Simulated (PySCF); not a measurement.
# C₆H₆MnN₆ (+2): ligand-field states, spin distribution

Wanted: ligand-field states, spin distribution for C₆H₆MnN₆ (+2).

Programs: PySCF 2.14.0, with routines of our own; each step states its level. All values are computed. Atoms count from 0.

## Step 1: The system as given

19 atoms, charge 2, states of the metal's open shell are computed; geometry from: model start, shaken.

## Step 2: Relaxing the molecule at PBE0-D3(BJ)/def2-SVP

The job: settings as JSON, then the geometry in Å.

```
{"job": {"xc": "PBE0", "basis": "def2-SVP", "d3": "d3bj", "grid": 1, "maxiter": 45, "solvent": "water", "kind": "geom"}, "charge": 2, "metal": "Mn", "open_shell": "d5"}
Mn     0.000020     0.004480    -0.004110
N     -0.013360    -0.006820     2.235130
C      0.000900     0.020100     3.392620
H     -0.009310     0.007350     4.485350
N      0.001580    -0.013960    -2.250440
C      0.010430    -0.020160    -3.406860
H     -0.028520    -0.019340    -4.507630
N      2.246470    -0.019010     0.004070
C      3.402350    -0.002800    -0.037750
H      4.471920    -0.000730     0.001700
N     -2.272950    -0.007170    -0.014680
C     -3.412130     0.015910    -0.012110
H     -4.480490     0.013270    -0.008750
N     -0.001680     2.251660     0.000960
C     -0.018380     3.401140     0.020380
H     -0.023210     4.492890     0.001790
N     -0.009620    -2.219990     0.011430
C     -0.017990    -3.398880     0.008650
H     -0.002830    -4.469760    -0.001000
```

On the command line:

```bash
OMP_NUM_THREADS=1 python lf_run.py task.json out
```

This one command runs all jobs of the session in turn.

Output:

```text
step   0  E = -1709.98790834  max force = 0.085240
step   1  E = -1709.99211064  max force = 0.009514
step   2  E = -1709.99226375  max force = 0.001626
step   3  E = -1709.99231069  max force = 0.000640
step   4  E = -1709.99231536  max force = 0.000591
step   5  E = -1709.99232439  max force = 0.000341
optimisation converged
```

Wall time 9.9 min (1 thread of Arm Neoverse V2, shared host); peak memory 1.8 GiB.

The steps of the relaxation:

| step | energy from step 0 (eV) | largest force component (eV/Å) |
| --- | --- | --- |
| 0 | 0.0000 | 4.3832 |
| 1 | -0.1144 | 0.4892 |
| 2 | -0.1185 | 0.0836 |
| 3 | -0.1198 | 0.0329 |
| 4 | -0.1199 | 0.0304 |
| 5 | -0.1202 | 0.0175 |

Close pairs (by a distance rule), those that changed most:

| bond | before (Å) | after (Å) | change (Å) |
| --- | --- | --- | --- |
| Mn0–N10 | 2.273 | 2.230 | -0.043 |
| N16–C17 | 1.179 | 1.149 | -0.030 |
| C11–H12 | 1.068 | 1.087 | +0.019 |
| Mn0–N7 | 2.247 | 2.228 | -0.019 |
| Mn0–N13 | 2.247 | 2.229 | -0.018 |
| C8–H9 | 1.070 | 1.087 | +0.017 |
| Mn0–N4 | 2.246 | 2.230 | -0.017 |
| C17–H18 | 1.071 | 1.087 | +0.016 |

The final coordinates are the input of the step that follows.

| at the end point | value |
| --- | --- |
| rotational constants (GHz, main isotopes) | 0.559, 0.557, 0.556 |
| ⟨S²⟩ | 8.752 |

## Step 3: Ligand-field states: state-averaged CASSCF in water

The job: settings as JSON, then the geometry in Å.

```
{"job": {"kind": "lf", "basis": {"metal": "x2c-TZVPall", "ligand": "x2c-SVPall"}, "nevpt": true, "solvent": "water"}, "charge": 2, "metal": "Mn", "open_shell": "d5"}
Mn     0.000000     0.000000     0.000000
N      0.000905     2.230327    -0.002967
C      0.017858     3.379132     0.005524
H      0.035562     4.466195     0.014329
N     -0.002348    -2.229844    -0.001217
C     -0.003631    -3.378802     0.002910
H     -0.005272    -4.466017     0.009278
N     -0.001755    -0.003870     2.227874
C      0.010786    -0.030212     3.376449
H      0.023049    -0.058844     4.463395
N     -0.002312    -0.002124    -2.229769
C      0.010354     0.000339    -3.378559
H      0.023107     0.002279    -4.465784
N      2.229275     0.003301    -0.004801
C      3.378118     0.015091    -0.015972
H      4.465223     0.028040    -0.027042
N     -2.232122     0.000050    -0.005363
C     -3.381063    -0.004715    -0.011344
H     -4.468456    -0.008556    -0.018570
```

With the program's defaults for keys left out, this is: state-averaged CASSCF of the metal d shell, SC-NEVPT2 on the averaged canonical orbitals, state-interaction spin-orbit coupling.

Output:

```text
basis functions 246, electrons 107, active (5e, 5o)
stage 1: DIIS on the effective Fock matrix, level shift 0.30
cycle   1  E = -1711.0615347113  dE = -1.711e+03  max|g| = 1.368e+00
cycle   2  E = -1712.0785396910  dE = -1.017e+00  max|g| = 1.701e+00
cycle   3  E = -1712.7717634798  dE = -6.932e-01  max|g| = 1.510e+00
cycle   4  E = -1714.0141563493  dE = -1.242e+00  max|g| = 2.273e-01
cycle   5  E = -1714.1312460166  dE = -1.171e-01  max|g| = 1.361e-01
cycle   6  E = -1714.1503788039  dE = -1.913e-02  max|g| = 5.161e-02
cycle   7  E = -1714.1575567021  dE = -7.178e-03  max|g| = 2.387e-02
cycle   8  E = -1714.1593201836  dE = -1.763e-03  max|g| = 1.313e-02
cycle   9  E = -1714.1596443276  dE = -3.241e-04  max|g| = 9.894e-03
cycle  10  E = -1714.1597762440  dE = -1.319e-04  max|g| = 5.889e-03
cycle  11  E = -1714.1598224566  dE = -4.621e-05  max|g| = 3.367e-03
...
cycle  32  E = -1714.1598428992  dE = -1.429e-09  max|g| = 4.734e-05
cycle  33  E = -1714.1598429001  dE = -8.947e-10  max|g| = 4.141e-05
cycle  34  E = -1714.1598429007  dE = -5.930e-10  max|g| = 3.760e-05
cycle  35  E = -1714.1598429012  dE = -4.991e-10  max|g| = 3.358e-05
cycle  36  E = -1714.1598429016  dE = -3.602e-10  max|g| = 2.991e-05
cycle  37  E = -1714.1598429019  dE = -3.149e-10  max|g| = 2.474e-05
cycle  38  E = -1714.1598429022  dE = -3.324e-10  max|g| = 2.103e-05
cycle  39  E = -1714.1598429024  dE = -1.614e-10  max|g| = 1.865e-05
cycle  40  E = -1714.1598429025  dE = -1.319e-10  max|g| = 1.655e-05
stage 2: quasi-Newton rotations from the point of smallest gradient
cycle  42  E = -1714.1598429030  dE = -5.023e-10  max|g| = 2.999e-06
converged average energy = -1714.1598429030

 mult deg   label        CASSCF/cm-1   NEVPT2/cm-1
   6   1   6A1g                0.0           0.0
   4   1   4T1g            24919.4       19949.4
   4   1   4T1g            24926.5       19958.7
   4   1   4T1g            24940.8       19975.2
   4   1   4T2g            28817.2       25070.7
   4   1   4T2g            28824.4       25083.5
   4   1   4T2g            28827.8       25088.4
   2   1   2T2g            34095.2       26589.4
   2   1   2T2g            34096.1       26590.9
   2   1   2T2g            34097.6       26592.4
   4   1   4Eg             30354.0       27641.8
   4   1   4Eg             30354.1       27642.1
   4   1   4A1g            30433.5       27737.6
   4   1   4T2g            35754.7       30501.9
   4   1   4T2g            35761.5       30508.5
   4   1   4T2g            35765.1       30510.5
   2   1   2A2g            38399.5       33165.0
   4   1   4Eg             38061.8       33468.0
   4   1   4Eg             38063.0       33468.1
   2   1   2T1g            38969.1       33921.3
   2   1   2T1g            38974.7       33928.8
   2   1   2T1g            38985.8       33943.7
   2   1   2T2g            39914.3       34892.1
   2   1   2T2g            39919.7       34900.6
   2   1   2T2g            39930.9       34916.4
   2   1   2Eg             41315.8       36907.3
   2   1   2Eg             41318.6       36912.8
   4   1   4T1g            39962.2       36921.1
   4   1   4T1g            39972.9       36933.4
   4   1   4T1g            39978.7       36940.3
   2   1   2Eg             46073.6       40087.7
   2   1   2Eg             46080.3       40094.7
   2   1   2A1g            43258.1       40166.3
   2   1   2T1g            47547.5       40484.7
   2   1   2T1g            47556.9       40499.2
   2   1   2T1g            47561.5       40504.6
   2   1   2T2g            45763.5       41058.5
   2   1   2T2g            45764.9       41058.8
   2   1   2T2g            45768.0       41059.1
   2   1   2T2g            50785.5       44498.8
   2   1   2T2g            50797.7       44513.5
   2   1   2T2g            50803.8       44520.0
   4   1   4T1g            51327.5       45570.4
   4   1   4T1g            51333.8       45581.4
   4   1   4T1g            51336.9       45583.9
   4   1   4A2g            52226.0       45879.5
   2   1   2A1g            53714.9       46988.2
   2   1   2T1g            52616.1       47217.4
   2   1   2T1g            52618.0       47221.5
   2   1   2T1g            52618.9       47223.5
   2   1   2Eg             53422.0       47363.5
   2   1   2Eg             53433.7       47369.6
   2   1   2T2g            56044.7       48737.3
   2   1   2T2g            56046.8       48742.7
   2   1   2T2g            56048.2       48744.7
   2   1   2A2g            53256.5       48993.2
   2   1   2T1g            55169.4       49886.2
   2   1   2T1g            55174.8       49886.9
   2   1   2T1g            55179.1       49890.9
   4   1   4T2g            54761.5       49899.4

spin-orbit levels / cm-1
      0.00  x6  6A1g 1.00
  19904.09  x2  4T1g 0.48 4T1g 0.34 4T1g 0.17
  19921.04  x2  4T1g 0.60 4T1g 0.27 4T1g 0.13
  19930.86  x2  4T1g 0.44 4T1g 0.40 4T1g 0.15
  19972.39  x2  4T1g 0.46 4T1g 0.40 4T1g 0.13
  19982.76  x2  4T1g 0.69 4T1g 0.19 4T1g 0.12
  20015.36  x2  4T1g 0.47 4T1g 0.29 4T1g 0.23
  24957.05  x2  4T2g 0.37 4T2g 0.32 4T2g 0.30
  25013.83  x2  4T2g 0.64 4T2g 0.22 4T2g 0.13
  25022.52  x2  4T2g 0.49 4T2g 0.42 4T2g 0.07
  25141.25  x2  4T2g 0.50 4T2g 0.46 4T2g 0.04
  25143.51  x2  4T2g 0.48 4T2g 0.39 4T2g 0.13
  25150.19  x2  4T2g 0.55 4T2g 0.44
  26316.06  x2  2T2g 0.33 2T2g 0.33 2T2g 0.33
  26782.90  x2  2T2g 0.61 2T2g 0.33 2T2g 0.05
  26784.55  x2  2T2g 0.61 2T2g 0.33 2T2g 0.04
  27633.71  x2  4Eg 0.52 4Eg 0.47
  27637.36  x2  4Eg 0.52 4Eg 0.48
  27637.54  x2  4Eg 0.51 4Eg 0.48
  27642.83  x2  4Eg 0.53 4Eg 0.47
  27733.10  x2  4A1g 0.99
  27733.37  x2  4A1g 0.99
  30347.27  x2  4T2g 0.61 4T2g 0.25 4T2g 0.14
  30351.73  x2  4T2g 0.50 4T2g 0.40 4T2g 0.10
  30363.62  x2  4T2g 0.34 4T2g 0.34 4T2g 0.31
  30602.72  x2  4T2g 0.58 4T2g 0.26 4T2g 0.15
  30606.69  x2  4T2g 0.52 4T2g 0.41 4T2g 0.06
  30734.82  x2  4T2g 0.34 4T2g 0.33 4T2g 0.32
```

It took 54 s on 1 thread of Arm Neoverse V2, shared host; peak memory 1.1 GiB.

Key values:

| quantity | value |
| --- | --- |
| spin-orbit constant ζ | 311 cm⁻¹ |

Powder susceptibility:

| T (K) | χT (cm³ K/mol) | μ(eff) |
| --- | --- | --- |
| 2 | 4.386 | 5.92 |
| 5 | 4.386 | 5.92 |
| 10 | 4.386 | 5.92 |
| 20 | 4.386 | 5.92 |
| 30 | 4.386 | 5.92 |
| 50 | 4.386 | 5.92 |
| 75 | 4.386 | 5.92 |
| 100 | 4.386 | 5.92 |
| 150 | 4.386 | 5.92 |
| 200 | 4.386 | 5.92 |
| 250 | 4.386 | 5.92 |
| 300 | 4.386 | 5.92 |

Orbitals, density, ELF and potential are computed afterwards from the orbital file.

The spin density lies nearest to Mn0 95 %.

## Step 4: Spin distribution: unrestricted DFT, spin states

The job, as its differences from that of step 3:

```diff
@@ -1,2 +1,2 @@
-{"job": {"kind": "lf", "basis": {"metal": "x2c-TZVPall", "ligand": "x2c-SVPall"}, "nevpt": true, "solvent": "water"}, "charge": 2, "metal": "Mn", "open_shell": "d5"}
+{"job": {"kind": "spin", "xc": "TPSSh"}, "charge": 2, "metal": "Mn", "open_shell": "d5"}
 Mn     0.000000     0.000000     0.000000
```

Level: unrestricted DFT energies of the spin multiplicities at one geometry, beside CASSCF and NEVPT2 of the metal shell.

Output:

```text
multiplicity 6
final grid: 178688 points
cycle   1  E = -1718.8624631428  dE = -5.788e-02  |g| = 1.351e-01  |ddm| = 6.321e-01
cycle   2  E = -1718.8259353354  dE =  3.653e-02  |g| = 3.150e-01  |ddm| = 3.040e-01
cycle   3  E = -1718.8709254196  dE = -4.499e-02  |g| = 4.513e-02  |ddm| = 2.207e-01
cycle   4  E = -1718.8717593331  dE = -8.339e-04  |g| = 4.876e-03  |ddm| = 3.306e-02
cycle   5  E = -1718.8717644104  dE = -5.077e-06  |g| = 3.548e-03  |ddm| = 4.337e-03
cycle   6  E = -1718.8717682074  dE = -3.797e-06  |g| = 9.488e-04  |ddm| = 2.450e-03
cycle   7  E = -1718.8717691569  dE = -9.495e-07  |g| = 3.070e-04  |ddm| = 1.297e-03
converged SCF energy = -1718.8717691569
multiplicity 2
final grid: 178688 points
cycle   1  E = -1718.7942225825  dE = -9.687e-02  |g| = 1.460e-01  |ddm| = 7.127e-01
cycle   2  E = -1718.7661840248  dE =  2.804e-02  |g| = 3.072e-01  |ddm| = 2.831e-01
cycle   3  E = -1718.8040589393  dE = -3.787e-02  |g| = 5.178e-02  |ddm| = 2.007e-01
cycle   4  E = -1718.8059341223  dE = -1.875e-03  |g| = 1.864e-02  |ddm| = 5.733e-02
cycle   5  E = -1718.8066804563  dE = -7.463e-04  |g| = 1.677e-02  |ddm| = 3.959e-02
cycle   6  E = -1718.8072016410  dE = -5.212e-04  |g| = 1.234e-02  |ddm| = 2.606e-02
cycle   7  E = -1718.8084292343  dE = -1.228e-03  |g| = 1.106e-02  |ddm| = 7.133e-02
cycle   8  E = -1718.8097019257  dE = -1.273e-03  |g| = 1.215e-02  |ddm| = 1.241e-01
cycle   9  E = -1718.8098572382  dE = -1.553e-04  |g| = 3.309e-03  |ddm| = 3.672e-02
cycle  10  E = -1718.8098698419  dE = -1.260e-05  |g| = 2.862e-03  |ddm| = 1.799e-02
cycle  11  E = -1718.8099194653  dE = -4.962e-05  |g| = 2.590e-03  |ddm| = 2.469e-02
cycle  12  E = -1718.8098044940  dE =  1.150e-04  |g| = 4.548e-03  |ddm| = 2.616e-02
cycle  13  E = -1718.8096918434  dE =  1.127e-04  |g| = 4.010e-03  |ddm| = 4.488e-02
cycle  14  E = -1718.8096993074  dE = -7.464e-06  |g| = 3.239e-03  |ddm| = 5.010e-02
cycle  15  E = -1718.8096887189  dE =  1.059e-05  |g| = 1.587e-03  |ddm| = 3.530e-02
cycle  16  E = -1718.8096954609  dE = -6.742e-06  |g| = 1.008e-03  |ddm| = 6.271e-03
cycle  17  E = -1718.8096975964  dE = -2.136e-06  |g| = 1.044e-03  |ddm| = 1.014e-02
cycle  18  E = -1718.8096986418  dE = -1.045e-06  |g| = 7.166e-04  |ddm| = 1.699e-03
cycle  19  E = -1718.8096996910  dE = -1.049e-06  |g| = 6.444e-04  |ddm| = 1.346e-03
cycle  20  E = -1718.8097032962  dE = -3.605e-06  |g| = 6.020e-04  |ddm| = 4.101e-03
cycle  21  E = -1718.8097104336  dE = -7.137e-06  |g| = 5.730e-04  |ddm| = 7.479e-03
cycle  22  E = -1718.8097199273  dE = -9.494e-06  |g| = 5.829e-04  |ddm| = 1.069e-02
cycle  23  E = -1718.8097312713  dE = -1.134e-05  |g| = 4.921e-04  |ddm| = 1.474e-02
cycle  24  E = -1718.8097363564  dE = -5.085e-06  |g| = 4.701e-04  |ddm| = 7.832e-03
cycle  25  E = -1718.8097430433  dE = -6.687e-06  |g| = 4.522e-04  |ddm| = 1.114e-02
cycle  26  E = -1718.8097480363  dE = -4.993e-06  |g| = 4.336e-04  |ddm| = 9.959e-03
cycle  27  E = -1718.8097515339  dE = -3.498e-06  |g| = 3.612e-04  |ddm| = 7.643e-03
cycle  28  E = -1718.8097512467  dE =  2.873e-07  |g| = 3.600e-04  |ddm| = 1.253e-03
converged SCF energy = -1718.8097512467
```

Wall time 3.6 min (1 thread of Arm Neoverse V2, shared host); peak memory 1.3 GiB.

Warnings kept with the result: spin contamination in a lower multiplicity.

## Step 5: Spin distribution: unrestricted DFT, spin states

The job, as its differences from that of step 4:

```diff
@@ -1,2 +1,2 @@
-{"job": {"kind": "spin", "xc": "TPSSh"}, "charge": 2, "metal": "Mn", "open_shell": "d5"}
+{"job": {"kind": "spin", "xc": "B3LYP"}, "charge": 2, "metal": "Mn", "open_shell": "d5"}
 Mn     0.000000     0.000000     0.000000
```

Method: unrestricted DFT energies of the spin multiplicities at one geometry, beside CASSCF and NEVPT2 of the metal shell.

Output:

```text
multiplicity 6
final grid: 178688 points
cycle   1  E = -1718.8589536199  dE = -6.515e-02  |g| = 1.211e-01  |ddm| = 7.386e-01
cycle   2  E = -1718.8460023751  dE =  1.295e-02  |g| = 2.130e-01  |ddm| = 2.382e-01
cycle   3  E = -1718.8649711741  dE = -1.897e-02  |g| = 5.837e-02  |ddm| = 1.638e-01
cycle   4  E = -1718.8663796920  dE = -1.409e-03  |g| = 4.686e-03  |ddm| = 3.822e-02
cycle   5  E = -1718.8663847842  dE = -5.092e-06  |g| = 3.291e-03  |ddm| = 4.502e-03
cycle   6  E = -1718.8663881614  dE = -3.377e-06  |g| = 6.585e-04  |ddm| = 2.186e-03
cycle   7  E = -1718.8663887333  dE = -5.719e-07  |g| = 2.449e-04  |ddm| = 1.020e-03
converged SCF energy = -1718.8663887333
multiplicity 2
final grid: 178688 points
cycle   1  E = -1718.7824473686  dE = -9.581e-02  |g| = 1.333e-01  |ddm| = 7.748e-01
cycle   2  E = -1718.7727142004  dE =  9.733e-03  |g| = 2.309e-01  |ddm| = 2.294e-01
cycle   3  E = -1718.7900948470  dE = -1.738e-02  |g| = 5.104e-02  |ddm| = 1.403e-01
cycle   4  E = -1718.7913515203  dE = -1.257e-03  |g| = 1.148e-02  |ddm| = 4.238e-02
cycle   5  E = -1718.7916678730  dE = -3.164e-04  |g| = 6.868e-03  |ddm| = 2.604e-02
cycle   6  E = -1718.7918815909  dE = -2.137e-04  |g| = 7.109e-03  |ddm| = 1.916e-02
cycle   7  E = -1718.7919905106  dE = -1.089e-04  |g| = 6.501e-03  |ddm| = 9.241e-03
cycle   8  E = -1718.7913783258  dE =  6.122e-04  |g| = 6.451e-03  |ddm| = 5.513e-02
cycle   9  E = -1718.7904284953  dE =  9.498e-04  |g| = 8.263e-03  |ddm| = 1.080e-01
cycle  10  E = -1718.7907628767  dE = -3.344e-04  |g| = 4.929e-03  |ddm| = 4.172e-02
[... 20 cycles left out ...]
cycle  31  E = -1718.7902621081  dE = -1.638e-04  |g| = 6.084e-03  |ddm| = 2.949e-02
cycle  32  E = -1718.7902927515  dE = -3.064e-05  |g| = 6.697e-03  |ddm| = 6.429e-03
cycle  33  E = -1718.7904929508  dE = -2.002e-04  |g| = 8.642e-03  |ddm| = 3.518e-02
cycle  34  E = -1718.7894884017  dE =  1.005e-03  |g| = 5.648e-03  |ddm| = 2.233e-01
cycle  35  E = -1718.7894879092  dE =  4.925e-07  |g| = 5.429e-03  |ddm| = 1.833e-03
cycle  36  E = -1718.7897177637  dE = -2.299e-04  |g| = 4.685e-03  |ddm| = 6.244e-02
cycle  37  E = -1718.7904719489  dE = -7.542e-04  |g| = 9.839e-03  |ddm| = 1.654e-01
cycle  38  E = -1718.7910440363  dE = -5.721e-04  |g| = 1.599e-02  |ddm| = 8.148e-02
cycle  39  E = -1718.7902713364  dE =  7.727e-04  |g| = 9.005e-03  |ddm| = 1.014e-01
cycle  40  E = -1718.7894244986  dE =  8.468e-04  |g| = 8.056e-03  |ddm| = 1.859e-01
SCF not converged, last energy = -1718.7894244986
restart with level shift 0.25
final grid: 178688 points
cycle   1  E = -1718.7766709546  dE = -9.004e-02  |g| = 1.045e-01  |ddm| = 6.399e-01
cycle   2  E = -1718.7860991255  dE = -9.428e-03  |g| = 9.074e-02  |ddm| = 1.460e-01
cycle   3  E = -1718.7895532795  dE = -3.454e-03  |g| = 2.375e-02  |ddm| = 6.608e-02
cycle   4  E = -1718.7905131298  dE = -9.599e-04  |g| = 1.663e-02  |ddm| = 4.076e-02
cycle   5  E = -1718.7909922245  dE = -4.791e-04  |g| = 7.848e-03  |ddm| = 2.451e-02
cycle   6  E = -1718.7912539181  dE = -2.617e-04  |g| = 7.023e-03  |ddm| = 1.898e-02
cycle   7  E = -1718.7914270607  dE = -1.731e-04  |g| = 5.674e-03  |ddm| = 1.403e-02
cycle   8  E = -1718.7916092173  dE = -1.822e-04  |g| = 5.404e-03  |ddm| = 1.566e-02
cycle   9  E = -1718.7917561482  dE = -1.469e-04  |g| = 5.432e-03  |ddm| = 1.286e-02
cycle  10  E = -1718.7918045331  dE = -4.838e-05  |g| = 5.910e-03  |ddm| = 4.796e-03
...
cycle  51  E = -1718.7899875064  dE =  1.579e-04  |g| = 7.581e-03  |ddm| = 3.808e-02
cycle  52  E = -1718.7899209889  dE =  6.652e-05  |g| = 5.451e-03  |ddm| = 2.412e-02
cycle  53  E = -1718.7898963950  dE =  2.459e-05  |g| = 4.180e-03  |ddm| = 1.403e-02
cycle  54  E = -1718.7898406431  dE =  5.575e-05  |g| = 4.851e-03  |ddm| = 1.966e-02
cycle  55  E = -1718.7898373101  dE =  3.333e-06  |g| = 3.540e-03  |ddm| = 7.479e-03
cycle  56  E = -1718.7898366384  dE =  6.717e-07  |g| = 3.273e-03  |ddm| = 4.448e-03
cycle  57  E = -1718.7898632893  dE = -2.665e-05  |g| = 2.918e-03  |ddm| = 9.675e-03
cycle  58  E = -1718.7898776441  dE = -1.435e-05  |g| = 2.949e-03  |ddm| = 6.753e-03
cycle  59  E = -1718.7899057572  dE = -2.811e-05  |g| = 2.606e-03  |ddm| = 5.197e-03
cycle  60  E = -1718.7899279118  dE = -2.215e-05  |g| = 2.646e-03  |ddm| = 4.746e-03
SCF not converged, last energy = -1718.7899279118
```

Wall time 6.8 min (1 thread of Arm Neoverse V2, shared host); peak memory 1.6 GiB.

Diagnosis: The job runs 3 SCFs, and not all converged: the worst ends at a gradient of 8.1e-03 after 40 cycles. Numbers from the part that failed are no properties of the molecule.

(Continued in part 2 of 2.)
